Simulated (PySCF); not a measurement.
# Changing the system itself: InB⁺

One physical setting of the base script is moved in each run, with the edits that it forces.

Method: method and basis as typed in the scripts; program: PySCF 2.14.0.

4 further runs of the same task are left out: 2 for a known fault of the program, 2 that didn't finish.

## 1. Where the work starts

InB⁺: 2 atoms, charge 1, spin multiplicity 2.

Bond lengths: In1–B2 2.190 Å.

## 2. The base run

File input.py:

```python
from pyscf import gto, scf

mol = gto.M(
    atom='In 0 0 0; B 0 0 2.19',
    basis='def2-svp',
    ecp={'In': 'def2-svp'},
    charge=1,
    spin=1,
    verbose=4,
)
mf = scf.ROHF(mol)
mf.kernel()
mf.mulliken_pop()
mf.dip_moment()
print('orbital energies (hartree):', mf.mo_energy[..., max(0, mol.nelec[1]-3):mol.nelec[0]+3].round(4))
```

On the command line:

```console
> OMP_NUM_THREADS=1 python input.py
```

Its log is not repeated here.

In short: E(SCF) = -213.475153 Eh, 12 cycles.

The bond length is a typed value, not an optimised one. The dipole of an ion depends on the origin.

## 3. Lengths in bohr

Variant 1 changes length unit: angstrom → bohr; bond length: 2.19 Å → 2.19 bohr.

Changes to input.py since step 2:

```diff
@@ -8,2 +8,3 @@
     spin=1,
+    unit='bohr',
     verbose=4,
```

On the command line:

```console
> OMP_NUM_THREADS=1 python input.py
```

The log of the run, shortened:

```text
[lines on the frontier levels of each cycle are left out]
PySCF version 2.14.0

[INPUT] verbose = 4
[INPUT] num. atoms = 2
[INPUT] num. electrons = 25
[INPUT] charge = 1
[INPUT] spin (= nelec alpha-beta = 2S) = 1
[INPUT] symmetry False subgroup None
[INPUT] Mole.unit = bohr
[INPUT] Symbol           X                Y                Z      unit          X                Y                Z       unit  Magmom
[INPUT]  1 In     0.000000000000   0.000000000000   0.000000000000 AA    0.000000000000   0.000000000000   0.000000000000 Bohr   0.0
[INPUT]  2 B      0.000000000000   0.000000000000   1.158898091915 AA    0.000000000000   0.000000000000   2.190000000000 Bohr   0.0

nuclear repulsion = 47.9452054794521
number of shells = 16
number of NR pGTOs = 85
number of NR cGTOs = 40
basis = def2-svp
ecp = {'In': 'def2-svp'}

******** <class 'pyscf.scf.rohf.ROHF'> ********
method = ROHF
initial guess = minao
damping factor = 0
level_shift factor = 0
DIIS = <class 'pyscf.scf.diis.CDIIS'>
diis_start_cycle = 1
diis_space = 8
diis_damp = 0
SCF conv_tol = 1e-09
SCF conv_tol_grad = None
SCF max_cycles = 50
direct_scf = True
direct_scf_tol = 1e-13
num. doubly occ = 12  num. singly occ = 1
Set gradient conv threshold to 3.16228e-05
init E= -192.610335519532

cycle= 1 E= -212.055388165174  delta_E= -19.4  |g|= 1.24  |ddm|= 8.64
cycle= 2 E= -212.260828324002  delta_E= -0.205  |g|= 0.627  |ddm|= 2.59
cycle= 3 E= -212.330414644428  delta_E= -0.0696  |g|= 0.0673  |ddm|= 0.985
cycle= 4 E= -212.331839875895  delta_E= -0.00143  |g|= 0.0152  |ddm|= 0.121
cycle= 5 E= -212.331926051374  delta_E= -8.62e-05  |g|= 0.00272  |ddm|= 0.0337
cycle= 6 E= -212.331932896173  delta_E= -6.84e-06  |g|= 0.000391  |ddm|= 0.00995
cycle= 7 E= -212.331933058923  delta_E= -1.63e-07  |g|= 9.44e-05  |ddm|= 0.00139
cycle= 8 E= -212.331933077249  delta_E= -1.83e-08  |g|= 2.34e-05  |ddm|= 0.000462
cycle= 9 E= -212.331933078286  delta_E= -1.04e-09  |g|= 3.78e-06  |ddm|= 0.000125
cycle= 10 E= -212.331933078298  delta_E= -1.23e-11  |g|= 5.19e-07  |ddm|= 1.88e-05
Extra cycle  E= -212.331933078299  delta_E= -5.68e-13  |g|= 2.19e-07  |ddm|= 1.51e-06
converged SCF energy = -212.331933078299
 ** Mulliken pop  **
pop of  0 In 4s           2.59910
pop of  0 In 5s          -0.59760
pop of  0 In 6s           1.39231
pop of  0 In 7s           0.47804
pop of  0 In 4px          1.07335
pop of  0 In 4py          1.07394
pop of  0 In 4pz          1.05144
pop of  0 In 5px          0.92848
pop of  0 In 5py          0.92774
pop of  0 In 5pz          0.92144
pop of  0 In 6px          0.12307
pop of  0 In 6py          0.11470
pop of  0 In 6pz          0.60343
pop of  0 In 7px          0.00635
pop of  0 In 7py          0.00593
pop of  0 In 7pz          0.10985
pop of  0 In 4dxy         1.96702
pop of  0 In 4dyz         1.86061
pop of  0 In 4dz^2        1.86566
pop of  0 In 4dxz         1.86224
pop of  0 In 4dx2-y2      1.96704
pop of  0 In 5dxy         0.02592
pop of  0 In 5dyz        -0.01793
pop of  0 In 5dz^2        0.01939
pop of  0 In 5dxz        -0.01790
pop of  0 In 5dx2-y2      0.02585
pop of  1 B 1s            1.99193
pop of  1 B 2s            1.09054
pop of  1 B 3s           -0.09865
pop of  1 B 2px           0.42243
pop of  1 B 2py           0.40460
pop of  1 B 2pz           0.43427
pop of  1 B 3px           0.07618
pop of  1 B 3py           0.07172
pop of  1 B 3pz           0.12447
pop of  1 B 3dxy          0.00713
pop of  1 B 3dyz          0.04233
pop of  1 B 3dz^2         0.01431
pop of  1 B 3dxz          0.04214
pop of  1 B 3dx2-y2       0.00711
 ** Mulliken atomic charges  **
charge of    0In =      0.63053
charge of    1B =      0.36947

WARN: System has nonzero charge 1; the dipole moment is origin-dependent.
Location of origin: [0. 0. 0.]

Dipole moment(X, Y, Z, Debye):  0.00000,  0.00000,  0.74364
orbital energies (hartree): [-1.4723 -0.9167 -0.5687 -0.463  -0.3142 -0.1415 -0.0858]
```

Run time: 0.63 s. Hardware: 1 thread of Arm Neoverse V2, shared host.

The length unit (bohr) was meant as a poor choice, so the numbers below may not describe InB⁺ as the base run means it. This run: E(SCF) = -212.331933 Eh, 10 cycles.

## 4. Bond 1.752 Å

Variant 2 changes bond length: 2.19 Å → 1.752 Å.

Changes to input.py since step 2:

```diff
@@ -3,3 +3,3 @@
 mol = gto.M(
-    atom='In 0 0 0; B 0 0 2.19',
+    atom='In 0 0 0; B 0 0 1.752',
     basis='def2-svp',
```

On the command line:

```console
> OMP_NUM_THREADS=1 python input.py
```

The log of the run:

```text
[... 8 set-up lines left out, the same as in an earlier log ...]
[INPUT] Mole.unit = angstrom
[... 2 set-up lines left out, the same as in an earlier log ...]
[INPUT]  2 B      0.000000000000   0.000000000000   1.752000000000 AA    0.000000000000   0.000000000000   3.310800170238 Bohr   0.0
[... 1 set-up line left out, the same as in an earlier log ...]
nuclear repulsion = 31.7143876407534
[... 22 set-up lines left out, the same as in an earlier log ...]
init E= -192.532355600997

WARN: HOMO -0.532703105332131 >= LUMO -0.532703105332136

cycle= 1 E= -212.888630563943  delta_E= -20.4  |g|= 1.22  |ddm|= 8.35
  HOMO = -0.434214074837805  LUMO = -0.349695975537084  gap/eV = 2.29985
cycle= 2 E= -213.121798822696  delta_E= -0.233  |g|= 0.856  |ddm|=  2.5
  HOMO = -0.330026677839774  LUMO = -0.230206783671247  gap/eV = 2.71624
cycle= 3 E= -213.340484554278  delta_E= -0.219  |g|= 0.0875  |ddm|= 1.06
  HOMO = -0.398330593589559  LUMO = -0.258866588708282  gap/eV = 3.79501
cycle= 4 E= -213.348045133154  delta_E= -0.00756  |g|= 0.047  |ddm|= 0.206
  HOMO = -0.383550471453788  LUMO = -0.249554297095821  gap/eV = 3.64622
cycle= 5 E= -213.349535864716  delta_E= -0.00149  |g|= 0.0154  |ddm|= 0.0813
  HOMO = -0.381326249488733  LUMO = -0.248919996746095  gap/eV = 3.60296
cycle= 6 E= -213.350094791683  delta_E= -0.000559  |g|= 0.00573  |ddm|= 0.0629
  HOMO = -0.38034783449219  LUMO = -0.248894247054769  gap/eV = 3.57703
cycle= 7 E= -213.350203201839  delta_E= -0.000108  |g|= 0.00135  |ddm|= 0.0309
  HOMO = -0.380762152842962  LUMO = -0.249008929849562  gap/eV = 3.58519
cycle= 8 E= -213.35020948841  delta_E= -6.29e-06  |g|= 0.000293  |ddm|= 0.00882
  HOMO = -0.380618965226886  LUMO = -0.248990916067688  gap/eV = 3.58178
cycle= 9 E= -213.350209615641  delta_E= -1.27e-07  |g|= 6.6e-05  |ddm|= 0.00126
  HOMO = -0.380638630353011  LUMO = -0.248994267141214  gap/eV = 3.58223
cycle= 10 E= -213.350209619384  delta_E= -3.74e-09  |g|= 7.86e-06  |ddm|= 0.000259
  HOMO = -0.380639524833462  LUMO = -0.248994096529523  gap/eV = 3.58225
cycle= 11 E= -213.350209619441  delta_E= -5.72e-11  |g|= 1.46e-06  |ddm|= 2.98e-05
  HOMO = -0.380639388729356  LUMO = -0.248994131314191  gap/eV = 3.58225
Extra cycle  E= -213.350209619444  delta_E= -2.25e-12  |g|= 5.36e-07  |ddm|= 3.82e-06
converged SCF energy = -213.350209619444
 ** Mulliken pop  **
pop of  0 In 4s           2.59753
pop of  0 In 5s          -0.59958
pop of  0 In 6s           1.24740
pop of  0 In 7s           0.48678
pop of  0 In 4px          1.08482
pop of  0 In 4py          1.07962
pop of  0 In 4pz          1.07179
pop of  0 In 5px          0.91095
pop of  0 In 5py          0.91825
pop of  0 In 5pz          0.92695
pop of  0 In 6px          0.00495
pop of  0 In 6py          0.15488
pop of  0 In 6pz          0.27553
pop of  0 In 7px         -0.00006
pop of  0 In 7py          0.02048
pop of  0 In 7pz          0.03650
pop of  0 In 4dxy         1.95099
pop of  0 In 4dyz         1.94550
pop of  0 In 4dz^2        1.91194
pop of  0 In 4dxz         1.93292
pop of  0 In 4dx2-y2      1.95098
pop of  0 In 5dxy         0.04876
pop of  0 In 5dyz         0.07846
pop of  0 In 5dz^2        0.05436
pop of  0 In 5dxz         0.05261
pop of  0 In 5dx2-y2      0.04882
pop of  1 B 1s            1.99404
pop of  1 B 2s            1.25807
pop of  1 B 3s            0.39121
pop of  1 B 2px           0.01007
pop of  1 B 2py           0.55610
pop of  1 B 2pz           0.27867
pop of  1 B 3px          -0.00076
pop of  1 B 3py           0.23411
pop of  1 B 3pz           0.05468
pop of  1 B 3dxy          0.00025
pop of  1 B 3dyz          0.01112
pop of  1 B 3dz^2         0.01406
pop of  1 B 3dxz          0.00599
pop of  1 B 3dx2-y2       0.00026
 ** Mulliken atomic charges  **
charge of    0In =      0.80787
charge of    1B =      0.19213

WARN: System has nonzero charge 1; the dipole moment is origin-dependent.
Location of origin: [0. 0. 0.]

Dipole moment(X, Y, Z, Debye):  0.00000,  0.00000,  1.52479
orbital energies (hartree): [-1.3011 -0.8708 -0.5437 -0.3806 -0.249  -0.2219 -0.1152]
```

Wall time 0.65 s (1 thread of Arm Neoverse V2, shared host).

This run: E(SCF) = -213.350210 Eh (+3.3999 eV from the base), 11 cycles.

## 5. Charge +2 (singlet)

Variant 3 changes charge: 1 → 2; spin (2S): 1 → 0.

Changes to input.py since step 2:

```diff
@@ -6,4 +6,4 @@
     ecp={'In': 'def2-svp'},
-    charge=1,
-    spin=1,
+    charge=2,
+    spin=0,
     verbose=4,
```

On the command line:

```console
> OMP_NUM_THREADS=1 python input.py
```

The log of the run:

```text
[... 4 set-up lines left out, the same as in an earlier log ...]
[INPUT] num. electrons = 24
[INPUT] charge = 2
[INPUT] spin (= nelec alpha-beta = 2S) = 0
[... 4 set-up lines left out, the same as in an earlier log ...]
[INPUT]  2 B      0.000000000000   0.000000000000   2.190000000000 AA    0.000000000000   0.000000000000   4.138500212797 Bohr   0.0
[... 1 set-up line left out, the same as in an earlier log ...]
nuclear repulsion = 25.3715101126027
[... 20 set-up lines left out, the same as in an earlier log ...]
num. doubly occ = 12  num. singly occ = 0
[... 1 set-up line left out, the same as in an earlier log ...]
init E= -192.222948259455
  HOMO = -0.757553724815969  LUMO = -0.479282527306914  gap/eV = 7.57214
cycle= 1 E= -212.627062638484  delta_E= -20.4  |g|= 1.12  |ddm|= 8.31
  HOMO = -0.755735597866914  LUMO = -0.598296713108292  gap/eV = 4.28413
cycle= 2 E= -212.914615339097  delta_E= -0.288  |g|= 0.477  |ddm|=  2.1
  HOMO = -0.788571258559908  LUMO = -0.491233996704187  gap/eV = 8.09096
cycle= 3 E= -212.975030344319  delta_E= -0.0604  |g|= 0.0448  |ddm|= 0.644
  HOMO = -0.811892924433737  LUMO = -0.480193576804036  gap/eV = 9.02600
cycle= 4 E= -212.976472949233  delta_E= -0.00144  |g|= 0.0134  |ddm|= 0.0995
  HOMO = -0.812597143329852  LUMO = -0.477664956028152  gap/eV = 9.11397
cycle= 5 E= -212.976659999025  delta_E= -0.000187  |g|= 0.00228  |ddm|= 0.0454
  HOMO = -0.81315753109159  LUMO = -0.477434501211137  gap/eV = 9.13549
cycle= 6 E= -212.976664997839  delta_E= -5e-06  |g|= 0.000371  |ddm|= 0.00721
  HOMO = -0.813198560160805  LUMO = -0.477367341960341  gap/eV = 9.13843
cycle= 7 E= -212.976665110638  delta_E= -1.13e-07  |g|= 4.75e-05  |ddm|= 0.00129
  HOMO = -0.813202422191168  LUMO = -0.477366446751677  gap/eV = 9.13856
cycle= 8 E= -212.976665112889  delta_E= -2.25e-09  |g|= 1.3e-05  |ddm|= 0.000129
  HOMO = -0.813203878795606  LUMO = -0.477366586376345  gap/eV = 9.13860
cycle= 9 E= -212.976665113015  delta_E= -1.26e-10  |g|= 1.68e-06  |ddm|= 3.57e-05
  HOMO = -0.813203891840401  LUMO = -0.477366420402881  gap/eV = 9.13860
Extra cycle  E= -212.976665113017  delta_E= -1.71e-12  |g|= 6.48e-07  |ddm|= 3.88e-06
converged SCF energy = -212.976665113017
 ** Mulliken pop  **
pop of  0 In 4s           2.59674
pop of  0 In 5s          -0.59987
pop of  0 In 6s           1.28793
pop of  0 In 7s           0.38971
pop of  0 In 4px          1.08504
pop of  0 In 4py          1.08504
pop of  0 In 4pz          1.08052
pop of  0 In 5px          0.91099
pop of  0 In 5py          0.91099
pop of  0 In 5pz          0.91691
pop of  0 In 6px          0.00425
pop of  0 In 6py          0.00425
pop of  0 In 6pz          0.14233
pop of  0 In 7px         -0.00007
pop of  0 In 7py         -0.00007
pop of  0 In 7pz         -0.01233
pop of  0 In 4dxy         1.95336
pop of  0 In 4dyz         1.94686
pop of  0 In 4dz^2        1.94344
pop of  0 In 4dxz         1.94686
pop of  0 In 4dx2-y2      1.95336
pop of  0 In 5dxy         0.04662
pop of  0 In 5dyz         0.05165
pop of  0 In 5dz^2        0.07104
pop of  0 In 5dxz         0.05165
pop of  0 In 5dx2-y2      0.04662
pop of  1 B 1s            1.99576
pop of  1 B 2s            1.53056
pop of  1 B 3s            0.31279
pop of  1 B 2px           0.00100
pop of  1 B 2py           0.00100
pop of  1 B 2pz           0.28317
pop of  1 B 3px          -0.00043
pop of  1 B 3py          -0.00043
pop of  1 B 3pz           0.05089
pop of  1 B 3dxy          0.00001
pop of  1 B 3dyz          0.00072
pop of  1 B 3dz^2         0.01042
pop of  1 B 3dxz          0.00072
pop of  1 B 3dx2-y2       0.00001
 ** Mulliken atomic charges  **
charge of    0In =      1.18620
charge of    1B =      0.81380

WARN: System has nonzero charge 2; the dipole moment is origin-dependent.
Location of origin: [0. 0. 0.]

Dipole moment(X, Y, Z, Debye): -0.00000, -0.00000,  6.34055
orbital energies (hartree): [-1.5368 -1.096  -0.8132 -0.4774 -0.46   -0.46  ]
```

Run time: 0.64 s. Hardware: 1 thread of Arm Neoverse V2, shared host.

This run: E(SCF) = -212.976665 Eh (+13.5645 eV from the base), 9 cycles.

[end of part 1 of 2]
